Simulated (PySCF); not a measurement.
# PtBr₄ (-2): ligand-field states, spin distribution, part 2 of 2

PySCF 2.14.0. Atoms count from 0. The steps go on from the part before.

## 8. Ligand-field states: state-averaged CASSCF (basis x2c-TZVPall) in water

Job settings and geometry (Å):

```
{"job": {"kind": "lf", "basis": "x2c-TZVPall", "nevpt": true, "solvent": "water"}, "charge": -2, "metal": "Pt", "open_shell": "d8"}
Pt     0.000000     0.000000     0.000000
Br     2.479044     0.000000    -0.000000
Br    -2.479044    -0.000000     0.000000
Br     0.000000     2.479044     0.000000
Br    -0.000000    -2.479044    -0.000000
```

Method: state-averaged CASSCF of the metal d shell, SC-NEVPT2 on the averaged canonical orbitals, state-interaction spin-orbit coupling.

The log of the run:

```text
basis functions 273, electrons 220, active (8e, 5o)
stage 1: DIIS on the effective Fock matrix, level shift 0.30
cycle   1  E = -28826.2622139440  dE = -2.883e+04  max|g| = 2.294e+00
cycle   2  E = -28829.3363233253  dE = -3.074e+00  max|g| = 1.289e+00
cycle   3  E = -28830.5480923040  dE = -1.212e+00  max|g| = 9.128e-01
cycle   4  E = -28831.1524315461  dE = -6.043e-01  max|g| = 1.849e-01
cycle   5  E = -28831.1896653830  dE = -3.723e-02  max|g| = 6.329e-02
cycle   6  E = -28831.1935432279  dE = -3.878e-03  max|g| = 3.946e-02
cycle   7  E = -28831.1945706011  dE = -1.027e-03  max|g| = 1.395e-02
cycle   8  E = -28831.1948955039  dE = -3.249e-04  max|g| = 7.095e-03
cycle   9  E = -28831.1950891347  dE = -1.936e-04  max|g| = 3.606e-03
cycle  10  E = -28831.1951118035  dE = -2.267e-05  max|g| = 1.787e-03
cycle  11  E = -28831.1951219490  dE = -1.015e-05  max|g| = 1.033e-03
cycle  12  E = -28831.1951275793  dE = -5.630e-06  max|g| = 6.131e-04
cycle  13  E = -28831.1951287903  dE = -1.211e-06  max|g| = 5.167e-04
cycle  14  E = -28831.1951298140  dE = -1.024e-06  max|g| = 3.796e-04
cycle  15  E = -28831.1951302879  dE = -4.739e-07  max|g| = 3.066e-04
cycle  16  E = -28831.1951304676  dE = -1.797e-07  max|g| = 2.772e-04
cycle  17  E = -28831.1951305577  dE = -9.015e-08  max|g| = 2.501e-04
cycle  18  E = -28831.1951306588  dE = -1.011e-07  max|g| = 2.284e-04
cycle  19  E = -28831.1951306742  dE = -1.537e-08  max|g| = 2.614e-04
cycle  20  E = -28831.1951306505  dE =  2.369e-08  max|g| = 2.188e-04
cycle  21  E = -28831.1951306112  dE =  3.932e-08  max|g| = 2.838e-04
cycle  22  E = -28831.1951305139  dE =  9.728e-08  max|g| = 3.119e-04
cycle  23  E = -28831.1951303844  dE =  1.295e-07  max|g| = 3.346e-04
cycle  24  E = -28831.1951301937  dE =  1.906e-07  max|g| = 3.811e-04
cycle  25  E = -28831.1951298713  dE =  3.224e-07  max|g| = 4.229e-04
cycle  26  E = -28831.1951294791  dE =  3.922e-07  max|g| = 5.105e-04
cycle  27  E = -28831.1951287522  dE =  7.270e-07  max|g| = 6.303e-04
cycle  28  E = -28831.1951277250  dE =  1.027e-06  max|g| = 7.520e-04
cycle  29  E = -28831.1951262747  dE =  1.450e-06  max|g| = 8.921e-04
cycle  30  E = -28831.1951239326  dE =  2.342e-06  max|g| = 1.069e-03
stage 2: quasi-Newton rotations from the point of smallest gradient
cycle  32  E = -28831.1951309735  dE = -3.229e-07  max|g| = 3.054e-04
cycle  33  E = -28831.1951310885  dE = -1.151e-07  max|g| = 1.001e-04
cycle  34  E = -28831.1951310954  dE = -6.843e-09  max|g| = 2.835e-05
cycle  35  E = -28831.1951310958  dE = -4.184e-10  max|g| = 4.259e-06
converged average energy = -28831.1951310958

 mult deg   label        CASSCF/cm-1   NEVPT2/cm-1
   1   1   1A1g                0.0           0.0
   3   2   3Eg              9508.3       18290.3
   3   1   3B1g             9347.3       20990.7
   3   1   3A2g            13452.9       21263.7
   1   2   1Eg             18098.2       25173.9
   1   1   1A2g            18919.2       25834.7
   1   1   1B1g            16432.9       26678.3
   3   2   3Eg             29327.7       43464.9
   3   1   3A2g            32795.3       45573.7
   3   1   3B2g            30392.2       46623.9
   1   1   1B2g            36571.0       50920.2
   1   1   1A1g            40425.1       52430.0
   1   2   1Eg             41125.1       53025.2
   3   2   3Eg             40057.4       53645.6
   1   1   1B1g            42925.6       54605.8
   1   1   1B2g            44709.7       57180.0
   1   2   1Eg             47127.9       61230.6
   1   1   1A1g            47960.7       62415.4
   1   1   1A1g            64393.0       73623.0

spin-orbit levels / cm-1
      0.00  x1  1A1g 0.93 3A2g 0.04
  15388.44  x1  3Eg 0.78 3A2g 0.21
  15880.80  x1  3Eg 0.90 1A2g 0.08
  16209.37  x2  3Eg 0.65 3B1g 0.22 3A2g 0.11
  16771.53  x1  3Eg 0.51 3B1g 0.47
  19167.92  x1  3Eg 0.74 1B1g 0.24
  19743.40  x2  3B1g 0.41 1Eg 0.30 3A2g 0.25
  24460.44  x1  3A2g 0.71 3Eg 0.17 1A1g 0.06
  24765.79  x2  3A2g 0.60 3Eg 0.24 3B1g 0.10
  26894.87  x1  3B1g 0.51 3Eg 0.47
  28243.68  x1  1A2g 0.90 3Eg 0.09
  29157.95  x2  1Eg 0.59 3B1g 0.26 3Eg 0.09
  29833.63  x1  1B1g 0.72 3Eg 0.24
  40069.09  x1  3Eg 0.59 3A2g 0.32 1A1g 0.04
  40588.32  x1  3Eg 0.55 3B2g 0.34 1B1g 0.07
  40810.05  x2  3Eg 0.47 3A2g 0.25 3B2g 0.22
  44436.79  x1  3Eg 0.97
  44638.35  x1  3Eg 0.50 1B2g 0.35 3Eg 0.14
  47539.27  x2  3A2g 0.59 3B2g 0.23 3Eg 0.10
  47659.38  x1  3Eg 0.42 3Eg 0.39 1B2g 0.16
  48684.58  x1  3A2g 0.56 3Eg 0.24 1A1g 0.11
  49113.02  x2  3B2g 0.36 3Eg 0.30 1Eg 0.27
  52038.95  x1  3B2g 0.43 1B1g 0.27 3Eg 0.23
  52724.73  x1  3Eg 0.59 1A1g 0.29 1A1g 0.10
  53576.02  x1  3Eg 0.55 3Eg 0.26 3B2g 0.18
  55970.15  x2  3Eg 0.88 3A2g 0.06 1Eg 0.04
  57071.36  x1  3Eg 0.99
  57461.46  x1  1A1g 0.55 3Eg 0.18 3Eg 0.09
  57743.22  x2  1Eg 0.63 3B2g 0.15 3Eg 0.10
  58808.19  x1  1B2g 0.80 1B2g 0.12 3Eg 0.04
```

Run time: 2 min. Hardware: 1 thread of Arm Neoverse V1, shared host; peak memory 1.2 GiB.

Warnings kept with the result: strongly covalent, metal-shell active space is small for this complex.

In short:

```tsv
quantity	value
spin-orbit constant ζ	3879 cm⁻¹
```

Powder susceptibility:

```tsv
T (K)	χT (cm³ K/mol)	μ(eff)
2	0.000	0.03
20	0.001	0.08
100	0.004	0.18
300	0.012	0.31
```

## 9. Ligand-field states: state-averaged CASSCF (avg hs) in water

Job settings and geometry (Å):

```
{"job": {"kind": "lf", "basis": {"metal": "x2c-TZVPall", "ligand": "x2c-SVPall"}, "nevpt": true, "solvent": "water", "avg": "hs"}, "charge": -2, "metal": "Pt", "open_shell": "d8"}
Pt     0.000000     0.000000     0.000000
Br     2.479044     0.000000    -0.000000
Br    -2.479044    -0.000000     0.000000
Br     0.000000     2.479044     0.000000
Br    -0.000000    -2.479044    -0.000000
```

With the program's defaults for keys left out, this is: state-averaged CASSCF of the metal d shell, SC-NEVPT2 on the averaged canonical orbitals, state-interaction spin-orbit coupling.

The log of the run:

```text
basis functions 209, electrons 220, active (8e, 5o)
stage 1: DIIS on the effective Fock matrix, level shift 0.30
cycle   1  E = -28825.2350092017  dE = -2.883e+04  max|g| = 2.502e+00
cycle   2  E = -28827.9388111481  dE = -2.704e+00  max|g| = 1.263e+00
cycle   3  E = -28828.9528311235  dE = -1.014e+00  max|g| = 9.717e-01
cycle   4  E = -28829.3514653965  dE = -3.986e-01  max|g| = 1.433e-01
cycle   5  E = -28829.3693384409  dE = -1.787e-02  max|g| = 5.768e-02
cycle   6  E = -28829.3720138910  dE = -2.675e-03  max|g| = 3.485e-02
cycle   7  E = -28829.3723782214  dE = -3.643e-04  max|g| = 1.022e-02
cycle   8  E = -28829.3725384080  dE = -1.602e-04  max|g| = 7.679e-03
cycle   9  E = -28829.3728569403  dE = -3.185e-04  max|g| = 3.359e-03
cycle  10  E = -28829.3729019198  dE = -4.498e-05  max|g| = 2.850e-03
cycle  11  E = -28829.3729227931  dE = -2.087e-05  max|g| = 2.142e-03
cycle  12  E = -28829.3729347862  dE = -1.199e-05  max|g| = 1.831e-03
cycle  13  E = -28829.3729413508  dE = -6.565e-06  max|g| = 1.385e-03
cycle  14  E = -28829.3729453122  dE = -3.961e-06  max|g| = 1.351e-03
cycle  15  E = -28829.3729467505  dE = -1.438e-06  max|g| = 1.284e-03
cycle  16  E = -28829.3729485258  dE = -1.775e-06  max|g| = 1.164e-03
cycle  17  E = -28829.3729484369  dE =  8.894e-08  max|g| = 1.021e-03
cycle  18  E = -28829.3729488550  dE = -4.181e-07  max|g| = 1.013e-03
cycle  19  E = -28829.3729486501  dE =  2.050e-07  max|g| = 1.169e-03
cycle  20  E = -28829.3729492440  dE = -5.939e-07  max|g| = 1.111e-03
cycle  21  E = -28829.3729494677  dE = -2.237e-07  max|g| = 1.103e-03
cycle  22  E = -28829.3729495634  dE = -9.570e-08  max|g| = 1.113e-03
cycle  23  E = -28829.3729495635  dE = -1.019e-10  max|g| = 1.115e-03
cycle  24  E = -28829.3729500905  dE = -5.270e-07  max|g| = 1.070e-03
cycle  25  E = -28829.3729504296  dE = -3.391e-07  max|g| = 1.035e-03
cycle  26  E = -28829.3729519807  dE = -1.551e-06  max|g| = 8.693e-04
cycle  27  E = -28829.3729536589  dE = -1.678e-06  max|g| = 6.294e-04
cycle  28  E = -28829.3729546026  dE = -9.436e-07  max|g| = 3.904e-04
cycle  29  E = -28829.3729543553  dE =  2.473e-07  max|g| = 4.982e-04
cycle  30  E = -28829.3729532122  dE =  1.143e-06  max|g| = 7.182e-04
cycle  31  E = -28829.3729482535  dE =  4.959e-06  max|g| = 1.295e-03
stage 2: quasi-Newton rotations from the point of smallest gradient
cycle  33  E = -28829.3729560191  dE = -1.417e-06  max|g| = 1.467e-04
cycle  34  E = -28829.3729561986  dE = -1.794e-07  max|g| = 3.311e-05
cycle  35  E = -28829.3729562041  dE = -5.508e-09  max|g| = 1.554e-05
cycle  36  E = -28829.3729562048  dE = -6.949e-10  max|g| = 1.555e-05
cycle  37  E = -28829.3729562050  dE = -2.074e-10  max|g| = 2.127e-06
converged average energy = -28829.3729562050

 mult deg   label        CASSCF/cm-1   NEVPT2/cm-1
   1   1   1A1g                0.0           0.0
   3   2   3Eg              9569.6       18660.2
   3   1   3B1g             9726.0       21292.6
   3   1   3A2g            13504.7       21452.6
   1   2   1Eg             18418.6       25772.0
   1   1   1A2g            19149.5       26158.8
   1   1   1B1g            16958.6       27155.0
   3   2   3Eg             29593.7       44306.5
   3   1   3A2g            33263.2       46742.5
   3   1   3B2g            30842.5       47443.7
   1   1   1B2g            37149.5       51926.4
   1   1   1A1g            40807.5       53303.7
   1   2   1Eg             41612.9       54076.7
   3   2   3Eg             40761.8       54925.1
   1   1   1B1g            43544.4       55991.7
   1   1   1B2g            45426.5       58485.5
   1   2   1Eg             47957.6       62591.4
   1   1   1A1g            48785.2       63695.6
   1   1   1A1g            65449.3       75160.0

spin-orbit levels / cm-1
      0.00  x1  1A1g 0.93 3A2g 0.04
  15696.55  x1  3Eg 0.77 3A2g 0.21
  16219.63  x1  3Eg 0.90 1A2g 0.08
  16540.51  x2  3Eg 0.64 3B1g 0.22 3A2g 0.12
  17118.44  x1  3Eg 0.50 3B1g 0.48
  19585.85  x1  3Eg 0.74 1B1g 0.24
  20109.21  x2  3B1g 0.41 1Eg 0.29 3A2g 0.26
  24748.70  x1  3A2g 0.71 3Eg 0.18 1A1g 0.06
  25085.95  x2  3A2g 0.58 3Eg 0.25 3B1g 0.10
  27311.87  x1  3B1g 0.51 3Eg 0.47
  28619.01  x1  1A2g 0.90 3Eg 0.09
  29702.70  x2  1Eg 0.60 3B1g 0.25 3Eg 0.09
  30352.41  x1  1B1g 0.72 3Eg 0.24
  41031.44  x1  3Eg 0.60 3A2g 0.30 1A1g 0.04
  41482.88  x1  3Eg 0.55 3B2g 0.34 1B1g 0.07
  41764.06  x2  3Eg 0.47 3A2g 0.23 3B2g 0.23
  45313.36  x1  3Eg 0.97
  45544.23  x1  3Eg 0.54 1B2g 0.33 3Eg 0.12
  48624.56  x2  3A2g 0.61 3B2g 0.23 3Eg 0.08
  48805.73  x1  3Eg 0.40 3Eg 0.39 1B2g 0.18
  49773.05  x1  3A2g 0.57 3Eg 0.23 1A1g 0.11
  50041.90  x2  3B2g 0.35 3Eg 0.31 1Eg 0.27
  53182.17  x1  3B2g 0.47 1B1g 0.25 3Eg 0.17
  53917.38  x1  3Eg 0.56 1A1g 0.32 1A1g 0.09
  54637.67  x1  3Eg 0.61 3Eg 0.24 3B2g 0.13
  57285.62  x2  3Eg 0.88 3A2g 0.05 1Eg 0.05
  58418.76  x1  3Eg 1.00
  58562.34  x1  1A1g 0.52 3Eg 0.21 3Eg 0.09
  58856.02  x2  1Eg 0.63 3B2g 0.14 3Eg 0.09
  60093.04  x1  1B2g 0.77 1B2g 0.14 3Eg 0.05
```

It took 76 s on 1 thread of Arm Neoverse V1, shared host; peak memory 0.94 GiB.

Warnings kept with the result: strongly covalent, metal-shell active space is small for this complex.

From this job:

```tsv
quantity	value
spin-orbit constant ζ	3924 cm⁻¹
```

Powder susceptibility:

```tsv
T (K)	χT (cm³ K/mol)	μ(eff)
2	0.000	0.03
20	0.001	0.08
100	0.004	0.18
300	0.013	0.32
```

## 10. Ligand field across the series

From the NEVPT2 states (cm⁻¹; the spread is that of the fitted one-electron ligand-field levels):

```tsv
step	setting	ground state	next state	orbital spread	Racah B	ζ	μ(eff), 300 K
3	as given	1A1g	3Eg at 18788	33892	707	3880	0.31
8	basis x2c-TZVPall	1A1g	3Eg at 18290	32900	698	3879	0.31
9	avg hs	1A1g	3Eg at 18660	33614	722	3924	0.32
```

## 11. Summary of results

The summary covers parts 1 to 2.

| quantity | value |
| --- | --- |
| point group | D4h |
| rotational constants (main isotopes) | 0.52, 0.52, 0.26 GHz |
| spin-orbit constant ζ (step 3, state-averaged CASSCF in water) | 3880 cm⁻¹ |
| ground multiplicity, μ(eff) at 300 K (step 3, 4 donors at 2.48 Å) | 1, 0.31 μB |
| ground multiplicity, μ(eff) at 300 K (step 8, 4 donors at 2.48 Å) | 1, 0.31 μB |
| ground multiplicity, μ(eff) at 300 K (step 9, 4 donors at 2.48 Å) | 1, 0.32 μB |

In words: Over 5 steps the energy fell by 0.088 eV; of the close pairs, Pt0–Br4 changed most, 2.558 to 2.479 Å. No frequency check was run at this level, so the end point may be a saddle. In step 3, χT goes from 0.00 at 2 K to 0.01 cm³ K/mol at 300 K: the ground level is non-magnetic, and only a small temperature-independent term remains. The bonding is strongly covalent, and an active space of the metal's shell alone is small for it, so these values are rough.
